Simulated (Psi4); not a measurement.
# RbI (SMILES [Rb][I]) at HSE06/def2-TZVPP (core potential)

Aim: the vertical singlet–triplet gap of RbI at HSE06/def2-TZVPP (core potential), from 2 runs. 

The calculation is run with Psi4 1.11.

2 further runs of the same task are left out: 2 set aside as unsound or not needed.

## Step 1: The system as given

The species is RbI (2 atoms), meant as a singlet with charge 0. SMILES: `[Rb][I]`. Geometry: the measured bond length.

Bond lengths: Rb1–I2 3.177 Å.

## Step 2: A single-point energy at HSE06/def2-TZVPP (core potential)

File irb.json:

```json
{
 "schema_name": "qcschema_input",
 "schema_version": 1,
 "molecule": {
  "schema_name": "qcschema_molecule",
  "schema_version": 2,
  "symbols": ["Rb", "I"],
  "geometry": [0.0, 0.0, 0.0, 0.0, 0.0, 6.00343124],
  "molecular_charge": 0,
  "molecular_multiplicity": 1,
  "fix_symmetry": "c1"
 },
 "driver": "energy",
 "model": {
  "method": "hse06",
  "basis": "def2-TZVPP"
 },
 "keywords": {
  "puream": true,
  "e_convergence": 1e-09,
  "d_convergence": 1e-08,
  "scf_type": "pk",
  "dft_radial_points": 99,
  "dft_spherical_points": 590,
  "scf_properties": ["WIBERG_LOWDIN_INDICES", "LOWDIN_CHARGES", "MULLIKEN_CHARGES"]
 }
}
```

Started as:

```sh
$ psi4 --qcschema irb.json -n 1 --memory 1600MB
```

stdout:

```text
[...]
    !!!  WARNING: ECP capability is in beta. Please check occupations closely.  !!!
[...]
  Running in c1 symmetry.
[...]
  Nuclear repulsion =   37.478567006957171
[...]
  Multiplicity = 1
[...]
  Nalpha       = 17
  Nbeta        = 17
[...]
    Number of basis functions: 90
[...]
   @RKS iter   1:  -321.53569650481654   -2.55336e+00   9.87184e-03 DIIS/ADIIS
[...]
   @RKS iter  12:  -321.89673148111996   -5.34499e-10   3.16541e-09 DIIS
[...]
    Orbital Energies [Eh]
    ---------------------
    Doubly Occupied:
       1A     -6.779269     2A     -4.786759     3A     -4.785962
       4A     -4.785962     5A     -1.813927     6A     -1.813507
       7A     -1.813507     8A     -1.812700     9A     -1.812699
      10A     -1.297413    11A     -0.659027    12A     -0.658923
      13A     -0.658923    14A     -0.577374    15A     -0.194025
      16A     -0.183921    17A     -0.183921
[...]
  @RKS Final Energy:  -321.89673148111996
   => Energetics <=
    Nuclear Repulsion Energy =             37.4785670069571708
    One-Electron Energy =                -635.0967805519601370
    Two-Electron Energy =                 296.1125321845112239
    DFT Exchange-Correlation Energy =     -20.3910501206282397
    Empirical Dispersion Energy =           0.0000000000000000
    VV10 Nonlocal Energy =                  0.0000000000000000
    Total Energy =                       -321.8967314811199572
[...]
 Multipole Moments:
 ------------------------------------------------------------------------------------
     Multipole            Electronic (a.u.)      Nuclear  (a.u.)        Total (a.u.)
 ------------------------------------------------------------------------------------
 L = 1.  Multiply by 2.5417464519 to convert [e a0] to [Debye]
 Dipole X            :          0.0000000            0.0000000            0.0000000
 Dipole Y            :          0.0000000            0.0000000            0.0000000
 Dipole Z            :        -32.3066221           27.7943336           -4.5122885
 Magnitude           :                                                    4.5122885
[...]
  Mulliken Charges: (a.u.)
   Center  Symbol    Alpha    Beta     Spin     Total
       1    RB     4.12545  4.12545  0.00000  0.74910
       2     I    12.87455 12.87455  0.00000 -0.74910
   Total alpha = 17.00000, Total beta = 17.00000, Total charge = -0.00000
  Lowdin Charges: (a.u.)
   Center  Symbol    Alpha    Beta     Spin     Total
       1    RB     4.30824  4.30824  0.00000  0.38353
       2     I    12.69176 12.69176  0.00000 -0.38353
  Total alpha = 17.00000, Total beta = 17.00000, Total charge = -0.00000
[...]
```

The result, in JSON:

```text
{
 "driver": "energy",
 "model": {
  "method": "hse06",
  "basis": "def2-TZVPP"
 },
 "success": true,
 "return_result": -321.89673148111996,
 "properties": {
  "calcinfo_nbasis": 90,
  "calcinfo_nmo": 90,
  "calcinfo_nalpha": 17,
  "calcinfo_nbeta": 17,
  "calcinfo_natom": 2,
  "nuclear_repulsion_energy": 37.47856700695717,
  "return_energy": -321.89673148111996,
  "scf_one_electron_energy": -635.0967805519601,
  "scf_two_electron_energy": 296.1125321845112,
  "scf_xc_energy": -20.39105012062824,
  "scf_dipole_moment": [1.5478860031338893e-08, 2.7128463909519632e-08, -4.512288466670412],
  "scf_total_energy": -321.89673148111996,
  "scf_iterations": 12
 }
}
```

Wall time 26 s (1 thread of Intel Xeon Platinum 8259CL at 2.50GHz (Skylake/Cascade Lake), shared host); peak memory 0.62 GiB.

## Step 3: The triplet: energy and forces at UHSE06/def2-TZVPP (core potential)

File irb.in:

```
memory 1.6 GB

molecule {
  0 3
  Rb
  I 1 3.176879
  symmetry c1
  no_reorient
  no_com
}

set {
  basis                def2-TZVPP
  reference            uks
  puream               true
  e_convergence        1e-09
  d_convergence        1e-08
  scf_type             pk
  dft_radial_points    99
  dft_spherical_points 590
  maxiter              100
}

energy_value, wavefunction = gradient('hse06', return_wfn=True)
oeprop(wavefunction, 'DIPOLE', 'QUADRUPOLE', 'MAYER_INDICES', title='HSE06')
```

Started as:

```sh
$ psi4 -i irb.in -o irb.out -n 1
```

irb.out (excerpt; [...] marks lines left out):

```text
[...]
    !!!  WARNING: ECP capability is in beta. Please check occupations closely.  !!!
[...]
  Running in c1 symmetry.
[...]
  Nuclear repulsion =   37.478566983744109
[...]
  Multiplicity = 3
[...]
  Nalpha       = 18
  Nbeta        = 16
[...]
    Number of basis functions: 90
[...]
   @UKS iter   1:  -321.56543097945877   -2.58313e+00   7.87157e-03 ADIIS/DIIS
[...]
   @UKS iter  16:  -321.75819902003155    3.06443e-10   5.13442e-09 DIIS
[...]
   @S^2 Observed:                2.003108020E+00
[...]
  @UKS Final Energy:  -321.75819902003155
   => Energetics <=
    Nuclear Repulsion Energy =             37.4785669837441091
    One-Electron Energy =                -631.3317530413437453
    Two-Electron Energy =                 292.3890738044845534
    DFT Exchange-Correlation Energy =     -20.2940867669164824
    Empirical Dispersion Energy =           0.0000000000000000
    VV10 Nonlocal Energy =                  0.0000000000000000
    Total Energy =                       -321.7581990200315545
[...]
  -Total Gradient:
     Atom            X                  Y                   Z
    ------   -----------------  -----------------  -----------------
       1       -0.000001146367     0.000000852517     0.025249296516
       2       -0.000000316828    -0.000000362370    -0.025259871023
[...]
 Multipole Moments:
 ------------------------------------------------------------------------------------
     Multipole            Electronic (a.u.)      Nuclear  (a.u.)        Total (a.u.)
 ------------------------------------------------------------------------------------
 L = 1.  Multiply by 2.5417464519 to convert [e a0] to [Debye]
 Dipole X            :         -0.0000001            0.0000000           -0.0000001
 Dipole Y            :         -0.0000022            0.0000000           -0.0000022
 Dipole Z            :        -26.9889496           27.7943336            0.8053841
 Magnitude           :                                                    0.8053841
 L = 2.  Multiply by 1.3450342976 to convert [e a0^2] to [Debye ang]
 Quadrupole XX       :        -41.0374591            0.0000000          -41.0374591
 Quadrupole XY       :          0.0532022            0.0000000            0.0532022
[...]
```

Wall time 55 s (1 thread of Intel Xeon Platinum 8259CL at 2.50GHz (Skylake/Cascade Lake), shared host); peak memory 0.62 GiB.

## Step 4: Results

At HSE06/def2-TZVPP (core potential):

| quantity | value |
| --- | --- |
| singlet: total energy | -321.89673 Eh |
| singlet: dipole moment | 11.47 D |
| singlet: HOMO energy | -5.00 eV |
| singlet: LUMO energy | -1.79 eV |
| singlet: HOMO–LUMO gap | 3.22 eV |
| triplet: total energy | -321.75820 Eh |
| triplet: dipole moment | 2.05 D |
| triplet: HOMO energy (highest over α and β) | -2.32 eV |
| triplet: ⟨S²⟩ | 2.003 |
| triplet: largest force on an atom | 1.299 eV/Å |
| vertical energy of the triplet above the singlet | 3.770 eV |

**Reading.** At this shape the triplet lies 3.77 eV (364 kJ/mol) above the singlet.
